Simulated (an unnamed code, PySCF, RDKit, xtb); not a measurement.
# Isomers of MoH4SO4, a sample narrowed down, part 2 of 2

A sample of isomers of MoH4SO4 is drawn. Aim: find which of them has the lowest free energy at 298.15 K, then its properties. The sample is small against all isomers, and the most stable one of this formula need not be in it. One structure proposed beforehand is put among the starts (marked given), to see whether the search confirms or beats it.

xtb, the unnamed code and PySCF; isolated molecules.

**11. c494t at CCSD(T)/def2-SVP**

input.yaml

```yaml
crystal:
  periodic: [false, false, false]
  atoms:
    - symbol: Mo
      position_ang: [0.007495, -0.171918, -0.023238]
    - symbol: O
      position_ang: [-0.761264, -0.905625, -1.528812]
    - symbol: O
      position_ang: [1.234936, -1.179796, 0.966397]
    - symbol: O
      position_ang: [-1.314475, -0.615779, 1.267472]
    - symbol: O
      position_ang: [1.574036, 0.647081, -0.758428]
    - symbol: S
      position_ang: [-0.596162, 2.015403, 0.488297]
    - symbol: H
      position_ang: [-1.472117, -1.559030, -1.507036]
    - symbol: H
      position_ang: [2.146158, -0.993531, 0.687899]
    - symbol: H
      position_ang: [-2.002716, -0.023763, 1.598179]
    - symbol: H
      position_ang: [1.583090, 1.558370, -1.079082]
basis:
  gaussian: {orbitals: def2-SVP}
total_charge: 0
magnetization: {spin_polarized: true, initial_magnetization: 2}
correlation: {method: ccsd_t, frozen_orbitals: {Mo: 0, H: 0, S: 5, O: 1}}
scf: {omitted_lower_state_checks: [cluster_reference]}
```

Started as:

```
$ dft run input.yaml --threads 2 --pin off --max-ram 5220MiB --events-out events.jsonl --progress --plain --runs-dir runs
```

Standard output (excerpt; [...] marks lines left out):

```text
Warning: RAYON_NUM_THREADS=2 ignored (pool sized by the plan → 2); use --threads N
Functional definition: HF
  name "HF"
[...]
1212 factors; integrals over basis functions are off by at most 1.1e-3 eV
[...]
mean field -20858.01241375 eV, -766.5178181369 hartree, gradient 8.8e-6 eV, S^2 2.016533; 9 other end points of the search recorded, 0 dependent functions left out
9 core orbitals not correlated: weight in the atoms' cores, before any rotation towards them, 1.000 or more for the frozen orbitals, at most 0.000 for the correlated occupied ones
reference -20858.01241375 eV, -766.5178181369 hartree; 25, 23 occupied and 91, 93 virtual orbitals, 1212 factors
second order -33.97391322 eV of doubles, -0.00000000 eV of singles
cycle   1  -32.26604584 eV  change     1.7e0 eV  update   2.6e-1
[...]
cycle  18  -33.93799879 eV  change    6.7e-6 eV  update   5.3e-5
perturbative correction -1.39691848 eV, -0.0513358074 hartree
Total energy: -20893.34733102 eV, -767.8163523957 hartree
Checks for a lower state left out: cluster_reference
```

Wall time 4.8 min (2 threads of Arm Neoverse V1, shared host); peak memory 2.4 GiB.

For c692 the log finds that unrestricted Hartree-Fock orbitals lie lower, a sign to watch the closed-shell reference there.

**12. Free energies and the winner**

Energies in kcal/mol from c494; G adds the thermal terms to the CCSD(T)/def2-SVP + MP2/def2-TZVPP - MP2/def2-SVP energy. The columns left of the relaxed level are at the tight-binding geometries.

```csv
label,SMILES,spin,r2SCAN-D4/def2-SVP,PBE0-D4/def2-SVP,HF/def2-SVP,MP2/def2-SVP,CCSD(T)/def2-SVP + MP2/def2-TZVPP - MP2/def2-SVP,G,share at equilibrium,T1
c494,[OH][Mo]([OH])([OH])([OH])=[S],singlet,0.0,0.0,0.0,0.0,0.0,0.0,100.0 %,0.024
c494t,[OH][Mo]([OH])([OH])([OH])[S] ‡,triplet,57.5,31.9,-10.6,57.2,36.3,34.6,< 0.1 %,0.025
c692,[OH][MoH]1([OH])([OH])[O][S]1 ‡,singlet,49.6,52.9,65.1,65.9,48.4,48.3,< 0.1 %,0.032
```

‡ marks the bonded skeleton alone, with all bonds drawn single: no Lewis structure was assigned that passes a check against the bond lengths.

Lowest found: c494, `[OH][Mo]([OH])([OH])([OH])=[S]`, a singlet. Bond lengths: Mo1–O2 1.915 Å, Mo1–O3 1.865 Å, Mo1–O4 1.914 Å, Mo1–O5 1.874 Å, Mo1–S6 2.098 Å, O2–H7 0.967 Å, O3–H8 0.966 Å, O4–H9 0.967 Å, O5–H10 0.967 Å. Some angles: O2–Mo1–O3 146.1°, O2–Mo1–O4 78.3°, O2–Mo1–O5 79.0°, O2–Mo1–S6 109.5°, O3–Mo1–O4 91.1°, O3–Mo1–O5 93.1°, O3–Mo1–S6 104.2°, O4–Mo1–O5 145.0°, O4–Mo1–S6 104.8°, O5–Mo1–S6 107.7°.

```xyz
10

Mo    0.0830    0.2294    0.1107
O    -0.6894   -0.3081   -1.5571
O     1.2397   -0.2276    1.5011
O    -1.1777   -1.0950    0.6746
O     1.4876    0.6083   -1.0707
S    -0.7543    2.0558    0.7155
H    -1.5132   -0.7945   -1.4130
H     1.7535   -1.0442    1.5422
H    -1.4167   -1.0166    1.6087
H     1.3864    0.3638   -2.0005
```

**13. Density, orbitals and dipole (PBE0/def2-SVPD)**

input.yaml

```yaml
crystal:
  periodic: [false, false, false]
  atoms:
    - {symbol: Mo, position_ang: [0.083040, 0.229425, 0.110744]}
    - {symbol: O, position_ang: [-0.689396, -0.308103, -1.557081]}
    - {symbol: O, position_ang: [1.239734, -0.227623, 1.501117]}
    - {symbol: O, position_ang: [-1.177729, -1.094978, 0.674601]}
    - {symbol: O, position_ang: [1.487576, 0.608301, -1.070738]}
    - {symbol: S, position_ang: [-0.754251, 2.055832, 0.715536]}
    - {symbol: H, position_ang: [-1.513175, -0.794475, -1.412956]}
    - {symbol: H, position_ang: [1.753479, -1.044193, 1.542226]}
    - {symbol: H, position_ang: [-1.416671, -1.016598, 1.608742]}
    - {symbol: H, position_ang: [1.386373, 0.363825, -2.000542]}
basis:
  gaussian:
    orbitals: def2-SVPD
magnetization:
  spin_polarized: false
  initial_magnetization: 0
hamiltonian:
  xc: pbe0
output: {forces: true, orbitals: {seedname: orbitals}}
```

Started as:

```
$ dft run input.yaml --threads 2 --pin off --max-ram 5220MiB --events-out events.jsonl --progress --plain --runs-dir runs
```

Standard output (excerpt; [...] marks lines left out):

```text
Warning: RAYON_NUM_THREADS=2 ignored (pool sized by the plan → 2); use --threads N
[... 2 set-up lines as earlier in the session ...]
[...]
1613 factors; their error is unknown
[...]
mean field -20926.81403750 eV, -769.0462311740 hartree, gradient 6.4e-5 eV, S^2 0.000000; 0 other end points of the search recorded, 0 dependent functions left out
[...]
reference -20926.81408169 eV, -769.0462327981 hartree; 33, 33 occupied and 152, 152 virtual orbitals, 1613 factors
Total energy: -20926.81408169 eV, -769.0462327981 hartree
Atom 0 at     0.083040     0.229425     0.110744 Å, force     0.005753     0.156074     0.012661 eV/Å
Atom 1 at    -0.689396    -0.308103    -1.557081 Å, force    -0.211971    -0.138315    -0.057659 eV/Å
Atom 2 at     1.239734    -0.227623     1.501117 Å, force     0.148314    -0.136861     0.083786 eV/Å
Atom 3 at    -1.177729    -1.094978     0.674601 Å, force    -0.133861    -0.055629     0.177076 eV/Å
Atom 4 at     1.487576     0.608301    -1.070738 Å, force     0.059567     0.014920    -0.194468 eV/Å
Atom 5 at    -0.754251     2.055832     0.715536 Å, force     0.004600     0.055786     0.022677 eV/Å
Atom 6 at    -1.513175    -0.794475    -1.412956 Å, force     0.124689     0.056062    -0.084567 eV/Å
Atom 7 at     1.753479    -1.044193     1.542226 Å, force    -0.046839     0.084068     0.033335 eV/Å
Atom 8 at    -1.416671    -1.016598     1.608742 Å, force     0.018291    -0.061016    -0.105079 eV/Å
Atom 9 at     1.386373     0.363825    -2.000542 Å, force     0.031457     0.024912     0.112237 eV/Å
Dipole moment:     0.062140    -0.507252     0.142102 e Å
```

Run time: 11 s. Hardware: 2 threads of Arm Neoverse V1, shared host; peak memory 0.6 GiB.

**14. Electronic excitations (TD-CAM-B3LYP/def2-SVPD)**

An in-house driver calls PySCF's response routines at TD-CAM-B3LYP/def2-SVPD; it has no typed input.

Standard output:

```text
coarse grid: 45096 points
cycle   1  E = -768.9484886827  dE = -7.506e+00  |g| = 1.512e+00  |ddm| = 4.833e+00
cycle   2  E = -767.6765161217  dE =  1.272e+00  |g| = 3.016e+00  |ddm| = 3.846e+00
cycle   3  E = -769.3151578305  dE = -1.639e+00  |g| = 5.074e-01  |ddm| = 2.946e+00
cycle   4  E = -769.3589073924  dE = -4.375e-02  |g| = 2.506e-01  |ddm| = 9.527e-01
cycle   5  E = -769.3723364648  dE = -1.343e-02  |g| = 1.110e-01  |ddm| = 4.000e-01
cycle   6  E = -769.3754661079  dE = -3.130e-03  |g| = 2.612e-02  |ddm| = 1.469e-01
cycle   7  E = -769.3755856468  dE = -1.195e-04  |g| = 9.298e-03  |ddm| = 2.787e-02
cycle   8  E = -769.3756057686  dE = -2.012e-05  |g| = 1.581e-03  |ddm| = 1.332e-02
cycle   9  E = -769.3756067774  dE = -1.009e-06  |g| = 5.833e-04  |ddm| = 3.173e-03
final grid: 92472 points
cycle  10  E = -769.3756232669  dE = -1.281e-07  |g| = 9.493e-04  |ddm| = 4.514e-03
cycle  11  E = -769.3756227245  dE =  5.424e-07  |g| = 1.920e-03  |ddm| = 2.702e-03
cycle  12  E = -769.3756234625  dE = -7.380e-07  |g| = 2.836e-04  |ddm| = 1.955e-03
cycle  13  E = -769.3756234822  dE = -1.968e-08  |g| = 7.625e-05  |ddm| = 3.547e-04
cycle  14  E = -769.3756234871  dE = -4.905e-09  |g| = 3.300e-05  |ddm| = 2.587e-04
cycle  15  E = -769.3756234880  dE = -8.379e-10  |g| = 1.903e-05  |ddm| = 1.141e-04
converged SCF energy = -769.3756234880

Static polarisability (au): isotropic 84.553, principal 75.894 78.405 99.359

Singlet excitations
state   eV       nm        f      main configurations
  1   3.0784    402.8   0.00198   H->L 0.94
  2   3.1399    394.9   0.00081   H-1->L 0.94
  3   3.5017    354.1   0.00010   H->L+1 0.48, H-1->L+1 0.21, H-1->L+2 0.14
  4   3.7674    329.1   0.00015   H-1->L+2 0.48, H->L+2 0.23, H->L+1 0.21
  5   3.7993    326.3   0.00016   H-1->L+1 0.39, H->L+2 0.29, H-1->L+2 0.15
  6   4.2799    289.7   0.00515   H-2->L 0.86, H-4->L 0.10
  7   4.6251    268.1   0.00222   H-3->L 0.93
  8   4.7408    261.5   0.04031   H->L+3 0.20, H-1->L+3 0.17, H->L+2 0.14

Triplet excitations (Tamm-Dancoff, eV): 2.8577 2.9469 3.0047
```

The roots found:

```csv
excited state,energy (eV),strength
1,3.078,0.0020
2,3.140,0.0008
3,3.502,0.0001
4,3.767,0.0001
5,3.799,0.0002
6,4.280,0.0052
7,4.625,0.0022
8,4.741,0.0403
```

**15. The cation at the same geometry (PBE0/def2-SVPD)**

input.yaml

```yaml
crystal:
  periodic: [false, false, false]
  atoms:
    - symbol: Mo
      position_ang: [0.083040, 0.229425, 0.110744]
    - symbol: O
      position_ang: [-0.689396, -0.308103, -1.557081]
    - symbol: O
      position_ang: [1.239734, -0.227623, 1.501117]
    - symbol: O
      position_ang: [-1.177729, -1.094978, 0.674601]
    - symbol: O
      position_ang: [1.487576, 0.608301, -1.070738]
    - symbol: S
      position_ang: [-0.754251, 2.055832, 0.715536]
    - symbol: H
      position_ang: [-1.513175, -0.794475, -1.412956]
    - symbol: H
      position_ang: [1.753479, -1.044193, 1.542226]
    - symbol: H
      position_ang: [-1.416671, -1.016598, 1.608742]
    - symbol: H
      position_ang: [1.386373, 0.363825, -2.000542]
basis:
  gaussian: {orbitals: def2-SVPD}
total_charge: 1
magnetization: {spin_polarized: true, initial_magnetization: 1}
hamiltonian: {xc: pbe0}
```

Started as:

```
$ dft run input.yaml --threads 2 --pin off --max-ram 5220MiB --events-out events.jsonl --progress --plain --runs-dir runs
```

Standard output:

```text
Warning: RAYON_NUM_THREADS=2 ignored (pool sized by the plan → 2); use --threads N
[... 2 set-up lines as earlier in the session ...]
  parameter a = 0.25
  parameter kappa = 0.804
  parameter beta = 0.06672455060314922
  exchange = (1 - a)*pbe_x(kappa = kappa, mu = beta*pi^2/3) + a*exact_x
  correlation = pbe_c(beta = beta)
1613 factors; their error is unknown
mean field evaluation 1: about -20884.7472 eV, gradient 9.1e1 eV
mean field evaluation 2: about -20561.5295 eV, gradient 2.6e2 eV
mean field evaluation 4: about -20906.0318 eV, gradient 5.0e1 eV
mean field evaluation 8: about -20916.8371 eV, gradient 1.4e0 eV
mean field evaluation 16: about -20916.8593 eV, gradient 1.2e-1 eV
mean field evaluation 32: about -20917.0051 eV, gradient 1.2e-5 eV
mean field -20917.00507496 eV, -768.6857584495 hartree, gradient 8.4e-6 eV, S^2 0.768725; 4 other end points of the search recorded, 0 dependent functions left out
reference -20917.00512522 eV, -768.6857602965 hartree; 33, 32 occupied and 152, 153 virtual orbitals, 1613 factors
Total energy: -20917.00512522 eV, -768.6857602965 hartree
```

Run time: 51 s. Hardware: 2 threads of Arm Neoverse V1, shared host; peak memory 1.1 GiB.

Difference from the parent: 9.81 eV.

**16. The anion at the same geometry (PBE0/def2-SVPD)**

input.yaml

```yaml
crystal:
  periodic: [false, false, false]
  atoms:
    - {symbol: Mo, position_ang: [0.083040, 0.229425, 0.110744]}
    - {symbol: O, position_ang: [-0.689396, -0.308103, -1.557081]}
    - {symbol: O, position_ang: [1.239734, -0.227623, 1.501117]}
    - {symbol: O, position_ang: [-1.177729, -1.094978, 0.674601]}
    - {symbol: O, position_ang: [1.487576, 0.608301, -1.070738]}
    - {symbol: S, position_ang: [-0.754251, 2.055832, 0.715536]}
    - {symbol: H, position_ang: [-1.513175, -0.794475, -1.412956]}
    - {symbol: H, position_ang: [1.753479, -1.044193, 1.542226]}
    - {symbol: H, position_ang: [-1.416671, -1.016598, 1.608742]}
    - {symbol: H, position_ang: [1.386373, 0.363825, -2.000542]}
basis:
  gaussian:
    orbitals: def2-SVPD
total_charge: -1
magnetization:
  spin_polarized: true
  initial_magnetization: 1
hamiltonian:
  xc: {name: PBE0}
scf:
  lower_state_search: "off"
```

Started as:

```
$ dft run input.yaml --threads 2 --pin off --max-ram 5220MiB --events-out events.jsonl --progress --plain --runs-dir runs
```

Standard output (excerpt; [...] marks lines left out):

```text
Warning: RAYON_NUM_THREADS=2 ignored (pool sized by the plan → 2); use --threads N
[... 2 set-up lines as earlier in the session ...]
[...]
1613 factors; their error is unknown
[...]
mean field -20928.58662147 eV, -769.1113724335 hartree, gradient 6.4e-6 eV, S^2 0.756712; 0 other end points of the search recorded, 0 dependent functions left out
reference -20928.58666024 eV, -769.1113738582 hartree; 34, 33 occupied and 151, 152 virtual orbitals, 1613 factors
Total energy: -20928.58666024 eV, -769.1113738582 hartree
Checks for a lower state left out: stability, starts, cluster_reference, orbital_swaps, neighbouring_geometries, increment
```

It took 11 s on 2 threads of Arm Neoverse V1, shared host; peak memory 0.7 GiB.

Parent less the species with the added electron: 1.77 eV.

**17. The triplet at the same geometry (PBE0/def2-SVPD)**

Changes to input.yaml since step 16:

```diff
@@ -16,9 +16,7 @@
     orbitals: def2-SVPD
-total_charge: -1
+total_charge: 0
+hamiltonian:
+  xc: pbe0
 magnetization:
   spin_polarized: true
-  initial_magnetization: 1
-hamiltonian:
-  xc: {name: PBE0}
-scf:
-  lower_state_search: "off"
+  initial_magnetization: 2
```

Started as:

```
$ dft run input.yaml --threads 2 --pin off --max-ram 5220MiB --events-out events.jsonl --progress --plain --runs-dir runs
```

Standard output (excerpt; [...] marks lines left out):

```text
Warning: RAYON_NUM_THREADS=2 ignored (pool sized by the plan → 2); use --threads N
[... 7 set-up lines as earlier in the session ...]
1613 factors; their error is unknown
mean field evaluation 1: about -20905.1178 eV, gradient 7.2e1 eV
mean field evaluation 2: about -20747.3331 eV, gradient 2.0e2 eV
mean field evaluation 4: about -20922.3684 eV, gradient 2.0e1 eV
mean field evaluation 8: about -20924.1292 eV, gradient 4.3e-1 eV
mean field evaluation 16: about -20924.1458 eV, gradient 1.2e-1 eV
mean field evaluation 32: about -20924.2490 eV, gradient 1.4e-1 eV
mean field -20924.28973084 eV, -768.9534646152 hartree, gradient 3.3e-6 eV, S^2 2.007973; 6 other end points of the search recorded, 0 dependent functions left out
reference -20924.28977525 eV, -768.9534662475 hartree; 34, 32 occupied and 151, 153 virtual orbitals, 1613 factors
Total energy: -20924.28977525 eV, -768.9534662475 hartree
```

Run time: 58 s. Hardware: 2 threads of Arm Neoverse V1, shared host; peak memory 1.2 GiB.

It lies 2.52 eV above the singlet.

**18. Outcome**

What follows sums up all 2 parts.

```
                                           quantity                                                                   value
                             lowest structure found                                 [OH][Mo]([OH])([OH])([OH])=[S], singlet
                                      next finalist     [OH][Mo]([OH])([OH])([OH])[S] ‡, triplet, 34.6 kcal/mol higher in G
          share at equilibrium, among the finalists                                                                 100.0 %
                                             funnel  10 starts, 4 minima at GFN2-xTB, 7 screening runs, 3 relaxed, 3 ranked
                     dipole moment (PBE0/def2-SVPD)                                                                  2.55 D
                       HOMO energy (PBE0/def2-SVPD)                                                                -7.94 eV
                       LUMO energy (PBE0/def2-SVPD)                                                                -3.38 eV
                     HOMO–LUMO gap (PBE0/def2-SVPD)                                                                 4.56 eV
         lowest excitation (TD-CAM-B3LYP/def2-SVPD)                                                     3.08 eV (f = 0.002)
       strongest of the states computed, same level                                                     4.74 eV (f = 0.040)
lowest triplet excitation, same level, Tamm-Dancoff                                                                 2.86 eV
                         vertical ionisation energy                                                                 9.81 eV
                         vertical electron affinity                                                                 1.77 eV
                      vertical triplet less singlet                                                                +2.52 eV
```

What this shows: `[OH][Mo]([OH])([OH])([OH])=[S]` comes out lowest. Among the finalists first place is clear (34.6 kcal/mol); structures outside the list aren't covered. r2SCAN-D4/def2-SVP, PBE0-D4/def2-SVP and MP2/def2-SVP already put its bonding pattern lowest among the structures in one piece; HF/def2-SVP favours the triplet [OH][Mo]([OH])([OH])([OH])[S] ‡. A large T1 diagnostic among the finalists warns that one reference determinant may not suffice. It concerns: the winner; the finalist [OH][MoH]1([OH])([OH])[O][S]1 ‡ (singlet). Spin-orbit coupling, which matters for elements this heavy, is left out. The structure proposed beforehand is the winner. The search is not exhaustive (a finite list of starts, one conformer a finalist), so a lower isomer can't be ruled out. Only 1 drawn pattern was tried, so whole families of isomers are missing, and the result ranks this sample alone.

‡ marks the bonded skeleton alone, with all bonds drawn single: no Lewis structure was assigned that passes a check against the bond lengths.
